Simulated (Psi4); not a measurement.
**AlI (iodoaluminum): TPSSh/def2-TZVPPD (core potential)**

What is the vertical ionisation energy of AlI (iodoaluminum) at TPSSh/def2-TZVPPD (core potential)? 

The calculation is run with Psi4 1.11.

4 further runs of the same task are left out: 2 that didn't finish, 2 set aside as unsound or not needed.

## (1) The system as given

The species is AlI (2 atoms), meant as a singlet with charge 0. SMILES: `[Al][I]`. Geometry: the measured bond length.

Bond lengths: Al1–I2 2.537 Å.

## (2) Energy and forces at TPSSh/def2-TZVPPD (core potential)

File ali.json:

```json
{
 "schema_name": "qcschema_input",
 "schema_version": 1,
 "molecule": {
  "schema_name": "qcschema_molecule",
  "schema_version": 2,
  "symbols": ["Al", "I"],
  "geometry": [0.0, 0.0, 0.0, 0.0, 0.0, 4.79442793],
  "molecular_charge": 0,
  "molecular_multiplicity": 1,
  "fix_symmetry": "c1",
  "fix_com": true,
  "fix_orientation": true
 },
 "driver": "gradient",
 "model": {
  "method": "tpssh",
  "basis": "def2-TZVPPD"
 },
 "keywords": {
  "puream": true,
  "e_convergence": 1e-09,
  "d_convergence": 1e-08,
  "scf_type": "pk",
  "dft_radial_points": 99,
  "dft_spherical_points": 590,
  "scf_properties": ["QUADRUPOLE", "DIPOLE", "MAYER_INDICES"]
 }
}
```

Started as:

```console
psi4 --qcschema ali.json -n 1 --memory 1600MB
```

stdout:

```text
[...]
    !!!  WARNING: ECP capability is in beta. Please check occupations closely.  !!!
[...]
  Running in c1 symmetry.
[...]
  Nuclear repulsion =   67.787023758640586
[...]
  Multiplicity = 1
[...]
  Nalpha       = 19
  Nbeta        = 19
[...]
    Number of basis functions: 107
[...]
   @RKS iter   1:  -539.31724418570354   -1.49549e+00   1.11490e-02 DIIS/ADIIS
[...]
   @RKS iter  13:  -540.10685509112955   -2.18279e-11   7.98273e-09 DIIS
[...]
    Orbital Energies [Eh]
    ---------------------
    Doubly Occupied:
       1A    -55.945013     2A     -6.746689     3A     -4.777722
       4A     -4.775624     5A     -4.775624     6A     -4.113245
       7A     -2.657037     8A     -2.657037     9A     -2.653186
      10A     -1.852052    11A     -1.850906    12A     -1.850906
      13A     -1.848944    14A     -1.848943    15A     -0.660996
      16A     -0.356936    17A     -0.265450    18A     -0.265450
      19A     -0.230447
[...]
  @RKS Final Energy:  -540.10685509112955
   => Energetics <=
    Nuclear Repulsion Energy =             67.7870237586405864
    One-Electron Energy =                -990.4638951754617437
    Two-Electron Energy =                 419.4009733555269577
    DFT Exchange-Correlation Energy =     -36.8309570298353250
    Empirical Dispersion Energy =           0.0000000000000000
    VV10 Nonlocal Energy =                  0.0000000000000000
    Total Energy =                       -540.1068550911295461
[...]
 Multipole Moments:
 ------------------------------------------------------------------------------------
     Multipole            Electronic (a.u.)      Nuclear  (a.u.)        Total (a.u.)
 ------------------------------------------------------------------------------------
 L = 1.  Multiply by 2.5417464519 to convert [e a0] to [Debye]
 Dipole X            :         -0.0000007            0.0000000           -0.0000007
 Dipole Y            :         -0.0000004            0.0000000           -0.0000004
 Dipole Z            :       -120.4657532          119.8606983           -0.6050550
 Magnitude           :                                                    0.6050550
 L = 2.  Multiply by 1.3450342976 to convert [e a0^2] to [Debye ang]
 Quadrupole XX       :        -29.0651138            0.0000000          -29.0651138
 Quadrupole XY       :          0.0000000            0.0000000            0.0000000
[...]
  -Total Gradient:
     Atom            X                  Y                   Z
    ------   -----------------  -----------------  -----------------
       1        0.000000000553     0.000000000282     0.003347159668
       2       -0.000000000553    -0.000000000282    -0.003341089723
[...]
```

The result, in JSON:

```text
{
 "driver": "gradient",
 "model": {
  "method": "tpssh",
  "basis": "def2-TZVPPD"
 },
 "success": true,
 "return_result": [5.534238673844119e-10, 2.8172516060464707e-10, 0.0033471596683926075, -5.53186688565267e-10, -2.816775650606832e-10, -0.003341089723388077],
 "properties": {
  "calcinfo_nbasis": 107,
  "calcinfo_nmo": 107,
  "calcinfo_nalpha": 19,
  "calcinfo_nbeta": 19,
  "calcinfo_natom": 2,
  "nuclear_repulsion_energy": 67.78702375864059,
  "return_energy": -540.1068550911295,
  "return_gradient": [5.534238673844119e-10, 2.8172516060464707e-10, 0.0033471596683926075, -5.53186688565267e-10, -2.816775650606832e-10, -0.003341089723388077],
  "scf_one_electron_energy": -990.4638951754617,
  "scf_two_electron_energy": 419.40097335552696,
  "scf_xc_energy": -36.830957029835325,
  "scf_dipole_moment": [-7.107322931505626e-07, -3.787560177575052e-07, -0.605054963470451],
  "scf_total_energy": -540.1068550911295,
  "scf_total_gradient": [5.534238673844119e-10, 2.8172516060464707e-10, 0.0033471596683926075, -5.53186688565267e-10, -2.816775650606832e-10, -0.003341089723388077],
  "scf_iterations": 13
 }
}
```

It took 56 s on 1 thread of Intel Xeon Platinum 8259CL at 2.50GHz (Skylake/Cascade Lake), shared host; peak memory 0.62 GiB.

## (3) The doublet cation: a single-point energy at UTPSSh/def2-TZVPPD (core potential)

File input.in:

```
memory 1600 MB

molecule {
  1 2
  Al     0.00000000     0.00000000     0.00000000
  I      0.00000000     0.00000000     4.79442793
  units bohr
  symmetry c1
}

set reference uks
set puream true
set e_convergence 1e-09
set d_convergence 1e-08
set scf_type pk
set dft_radial_points 99
set dft_spherical_points 590
set maxiter 100

e, wfn = energy("tpssh/def2-TZVPPD", return_wfn=True)
print_variables()
```

Started as:

```console
psi4 -n 1 input.in input.out
```

input.out:

```text
[...]
    !!!  WARNING: ECP capability is in beta. Please check occupations closely.  !!!
[...]
  Running in c1 symmetry.
[...]
  Nuclear repulsion =   67.787023758640586
[...]
  Multiplicity = 2
[...]
  Nalpha       = 19
  Nbeta        = 18
[...]
    Number of basis functions: 107
[...]
   @UKS iter   1:  -539.06400787563757   -1.32733e+00   1.04755e-02 DIIS/ADIIS
[...]
   @UKS iter  15:  -539.78903712825718   -3.97904e-12   4.84064e-09 DIIS
[...]
   @S^2 Observed:                7.565483357E-01
[...]
    Orbital Energies [Eh]
    ---------------------
    Alpha Occupied:
       1A    -56.236561     2A     -6.978341     3A     -5.015495
       4A     -5.004035     5A     -5.004035     6A     -4.400860
       7A     -2.944536     8A     -2.944536     9A     -2.941690
      10A     -2.088585    11A     -2.084837    12A     -2.084837
      13A     -2.075212    14A     -2.075211    15A     -0.886530
      16A     -0.597606    17A     -0.484604    18A     -0.474676
      19A     -0.474676
    Alpha Virtual:
      20A     -0.309272    21A     -0.309272    22A     -0.226259
      23A     -0.143182    24A     -0.114842    25A     -0.114840
[...]
  @UKS Final Energy:  -539.78903712825718
   => Energetics <=
    Nuclear Repulsion Energy =             67.7870237586405864
    One-Electron Energy =                -981.2139726258802739
    Two-Electron Energy =                 410.2462224908868507
    DFT Exchange-Correlation Energy =     -36.6083107519043409
    Empirical Dispersion Energy =           0.0000000000000000
    VV10 Nonlocal Energy =                  0.0000000000000000
    Total Energy =                       -539.7890371282571778
[...]
 Multipole Moments:
 ------------------------------------------------------------------------------------
     Multipole            Electronic (a.u.)      Nuclear  (a.u.)        Total (a.u.)
 ------------------------------------------------------------------------------------
 L = 1.  Multiply by 2.5417464519 to convert [e a0] to [Debye]
 Dipole X            :         -0.0000001            0.0000000           -0.0000001
 Dipole Y            :         -0.0000004            0.0000000           -0.0000004
 Dipole Z            :         27.3788984          -30.3836614           -3.0047629
 Magnitude           :                                                    3.0047629
[...]
```

It took 58 s on 1 thread of Intel Xeon Platinum 8259CL at 2.50GHz (Skylake/Cascade Lake), shared host; peak memory 0.61 GiB.

## (4) What came out

At TPSSh/def2-TZVPPD (core potential):

```
                                          quantity          value
                         singlet AlI: total energy  -540.10686 Eh
                        singlet AlI: dipole moment         1.54 D
                          singlet AlI: HOMO energy       -6.27 eV
                          singlet AlI: LUMO energy       -2.28 eV
                        singlet AlI: HOMO–LUMO gap        3.99 eV
             singlet AlI: largest force on an atom     0.172 eV/Å
                      doublet cation: total energy  -539.78904 Eh
doublet cation: HOMO energy (highest over α and β)      -12.81 eV
 doublet cation: LUMO energy (lowest over α and β)      -11.07 eV
                              doublet cation: ⟨S²⟩          0.757
vertical ionisation energy (to the doublet cation)       8.648 eV
```

The vertical ionisation energy comes to 8.65 eV (834 kJ/mol). −ε(HOMO) before ionisation, 6.27 eV, is 2.38 eV below this ionisation energy.
